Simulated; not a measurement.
# C3H5Al: rigid scan of one bond length

How does the energy of C3H5Al change as one bond is stretched? The task is a rigid scan of one bond length, for C3H5Al.

All numbers are computed with an electronic-structure code through its Python package. Level of theory: r2SCAN/def2-SVP.

**1. Starting point**

Bond lengths: C1–C2 1.218 Å, C2–Al3 1.942 Å, Al3–C4 1.917 Å, C1–H5 1.066 Å, Al3–H6 1.622 Å, C4–H7 1.140 Å, C4–H8 1.088 Å, C4–H9 1.179 Å. Angles: C1–C2–Al3 177.6°, C2–C1–H5 173.3°, C2–Al3–C4 120.2°, C2–Al3–H6 118.9°, C4–Al3–H6 120.8°, Al3–C4–H7 109.0°, Al3–C4–H8 112.9°, Al3–C4–H9 110.7°, H7–C4–H8 108.4°, H7–C4–H9 105.4°, H8–C4–H9 110.1°.

No structure file is read: the coordinates are typed or built in the script.

**2. The code**

File c3h5al_scan.py:

```python
"""Potential curve of C3H5Al along one bond."""

import warnings

import dft as az
import numpy as np

GEOMETRY = """
C     1.64330    0.62110   -2.18480
C     1.03820    0.62610   -1.12730
Al    0.11820    0.56960    0.58200
C    -1.09550   -0.86090    0.97530
H     2.08250    0.69140   -3.15400
H     0.47560    1.68620    1.70320
H    -1.97420   -0.81180    0.25060
H    -0.63360   -1.84270    0.89040
H    -1.56610   -0.72530    2.04740
"""

warnings.simplefilter("ignore", az.DeckWarning)

system = az.Crystal.molecule()
for line in GEOMETRY.strip().splitlines():
    symbol, *xyz = line.split()
    system = system.atom(symbol, [float(v) for v in xyz])

symbols = [site.symbol for site in system.cartesian_sites]
start = np.array([site.position_ang for site in system.cartesian_sites])
axis = (start[4] - start[0]) / np.linalg.norm(start[4] - start[0])
moving = [4]
lengths, energies = [0.938, 0.981, 1.024, 1.066, 1.109, 1.152, 1.194, 1.258], []
for length in lengths:
    xyz = start.copy()
    xyz[moving] += (length - np.linalg.norm(start[4] - start[0])) * axis
    point = az.Crystal.molecule()
    for symbol, xyz in zip(symbols, xyz):
        point = point.atom(symbol, xyz.tolist())
    calc = (
        point.calculation()
        .basis(gaussian="def2-SVP")
        .functional("r2scan")
    )
    report = calc.run(threads=1, backend="cpu").report
    energies.append(report["free_energy_ev"])
    print(f"r = {length:6.3f} A  E = {energies[-1]:.5f} eV  <S^2> = {abs(report['mean_field']['state']['spin_squared']):.3f}")

# quartic fit about the minimum
fit = np.polynomial.Polynomial.fit(lengths, np.array(energies) - min(energies), 4).convert()
roots = [r.real for r in fit.deriv().roots() if abs(r.imag) < 1e-9 and fit.deriv(2)(r.real) > 0]
r_e = min(roots, key=lambda r: abs(r - lengths[int(np.argmin(energies))]))
print(f"minimum of the fit at {r_e:.4f} A, force constant {fit.deriv(2)(r_e):.2f} eV/A^2")
```

**3. The run**

Launch:

```console
$ python c3h5al_scan.py
```

Output:

```text
r =  0.938 A  E = -9779.79857 eV  <S^2> = 0.000
r =  0.981 A  E = -9780.07980 eV  <S^2> = 0.000
r =  1.024 A  E = -9780.23679 eV  <S^2> = 0.000
r =  1.066 A  E = -9780.29512 eV  <S^2> = 0.000
r =  1.109 A  E = -9780.27805 eV  <S^2> = 0.000
r =  1.152 A  E = -9780.20000 eV  <S^2> = 0.000
r =  1.194 A  E = -9780.07793 eV  <S^2> = 0.000
r =  1.258 A  E = -9779.82750 eV  <S^2> = 0.000
minimum of the fit at 1.0765 A, force constant 39.62 eV/A^2
```

Run time: 30 s. Hardware: 1 thread of Arm Neoverse V1, shared host; peak memory 0.2 GiB.

Lines on the test bed's own set-up are left out of the output.

**4. The runs side by side**

The 8 runs, in the order started:

```
run  distance (Å)  energy from run 4 (eV)  SCF cycles  CPU time (s)
  1          0.94                  0.4965          17           3.6
  2          0.98                  0.2153          17           3.6
  3          1.02                  0.0583          17           3.6
  4          1.07                  0.0000          17           3.6
  5          1.11                  0.0171          17           3.6
  6          1.15                  0.0951          17           3.6
  7          1.19                  0.2172          17           3.7
  8          1.26                  0.4676          17           3.6
```

**5. Results**

| quantity | value |
| --- | --- |
| bond length at the fit's minimum | 1.0765 Å |
| runs compared | 8 |
| range of energy | 0.497 eV |
| lowest point, distance (Å) | 1.07 |

What this shows: The lowest point, at 1.07, lies inside the range. The ends stand 0.497 and 0.468 eV above it. The distance scanned is the script's pair 0, 4. Reading the output:
- The rest of the molecule is held rigid at a force-field or estimated start geometry, and the basis set is modest; single-reference methods fail as a bond breaks.
- The orbitals are restricted, so S² is zero by construction.
